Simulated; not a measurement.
# BW: what a guessed cell relaxes into

Where does this trial cell of BW go when cell and atoms are let free?

Computed with an electronic-structure code (DFT PBE, scalar-relativistic, plane waves, PAW, unless a step's input says otherwise).

## (1) The structure to begin with

Symmetry: P6/mmm, No. 191, hexagonal system. The conventional cell has a = 5.094 Å, b = 5.094 Å, c = 3.706 Å, α = 90.00°, β = 90.00°, γ = 120.00°. B (site symmetry -6m2) is surrounded by 3 W at 1.47 Å. B (site symmetry 6/mmm) has 6 W at 2.55 Å as nearest neighbours. W (site symmetry mmm) has 2 B at 1.47 Å as nearest neighbours.

As a file:

```
B W
1.0
     5.09408    0.00000    0.00000
    -2.54704    4.41160    0.00000
     0.00000    0.00000    3.70636
B W
3 3
Cartesian
  0.0000 2.9411 1.8532
  2.5470 1.4705 1.8532
  0.0000 0.0000 1.8532
  2.5470 0.0000 1.8532
  -1.2735 2.2058 1.8532
  1.2735 2.2058 1.8532
```

Recipe of the guess: random cell by space group and Wyckoff sites (P6/mmm, No. 191). Lengths come from tabulated atomic sizes and are only a guess.

## (2) The guess as it stands, on a coarse mesh

The input, input.yaml:

```yaml
crystal:
  lattice:
    - [5.09407531, 0.0, 0.0]
    - [-2.54703765, 4.41159862, 0.0]
    - [0.0, 0.0, 3.70635897]
  atoms:
    - { symbol: B, position: [0.33333333, 0.66666667, 0.5] }
    - { symbol: B, position: [0.66666667, 0.33333333, 0.5] }
    - { symbol: B, position: [0.0, 0.0, 0.5] }
    - { symbol: W, position: [0.5, 0.0, 0.5] }
    - { symbol: W, position: [0.0, 0.5, 0.5] }
    - { symbol: W, position: [0.5, 0.5, 0.5] }
basis:
  ecutwfc: 420
kpoints:
  mp_grid: { grid: [6, 6, 6] }
hamiltonian:
  xc: pbe
scf:
  occupations: { method: gaussian, width: 0.1 }
  lower_state_search: "off"
output:
  forces: true
  stress: true
  eigenvalues: true
```

On the command line:

```
dft run input.yaml --threads 1 --pin off --max-ram 2560MiB --backend cpu --events-out ev --progress --plain --runs-dir out
```

Log, shortened:

```text
Warning: RAYON_NUM_THREADS=1 ignored (pool sized by the plan → 1); use --threads N
[...]
Pseudopotentials: kind: paw
Pseudopotential: B, paw, valence charge 3, recommended cutoff 420 eV (normal), B.paw
Pseudopotential: W, paw, valence charge 14, recommended cutoff 420 eV (normal), W.paw
Functional definition: PBE
[...]
Crystal: 6 atoms, lattice volume = 83.293 Å³
Basis set: ecut = 420 eV, 1627 PW (Γ), exchange–correlation on 72×72×50 points (8 copies of the dense FFT grid, shifted against one another)
Bands: 32, of which v1, the nominal top of the filled ones, is band 26 counted from 1 (25 counted from 0)
Symmetry: 24 space group operations
Space group: P6/mmm (ITA 191), of the structure as read, at distance tolerance 4.4e-5 Å
[...]
SCF converged after 8 iterations
Free energy (F): -31572.676631 eV
[...]
E sigma→0 (E₀):  -31572.668085 eV
Entropy (-TS):   -0.017093 eV (-2.849 meV/atom)
Fermi energy:    13.734410 eV
[...]
--- Forces (eV/Å), atoms counted from 1 ---
  atom   1  B      0.00000000     0.00000000     0.00000000
  atom   2  B      0.00000000    -0.00000000    -0.00000000
  atom   3  B     -0.00000000    -0.00000000     0.00000000
  atom   4  W     -0.00000000    -0.00000000     0.00000000
  atom   5  W     -0.00000000     0.00000000     0.00000000
  atom   6  W     -0.00000000     0.00000000     0.00000000
[...]
--- Stress (GPa, compression-positive) ---
      253.058494       0.000000       0.000000
        0.000000     253.058494       0.000000
        0.000000       0.000000      -8.231191
  P = ⅓ Tr σ = 165.9619 GPa (1659.619 kbar)
--- Band table (eV; the first three rows and the last of 28) ---
[...]
```

Wall time 5.4 s (1 thread of Intel Xeon Platinum 8259CL at 2.50GHz (Skylake/Cascade Lake), shared host); peak memory 0.42 GiB.

Read-out: pressure 166.0 GPa, largest force 0.00 eV/Å, gap on this mesh none (metal). A cheap, loose relaxation comes first.

[end of part 1 of 3]
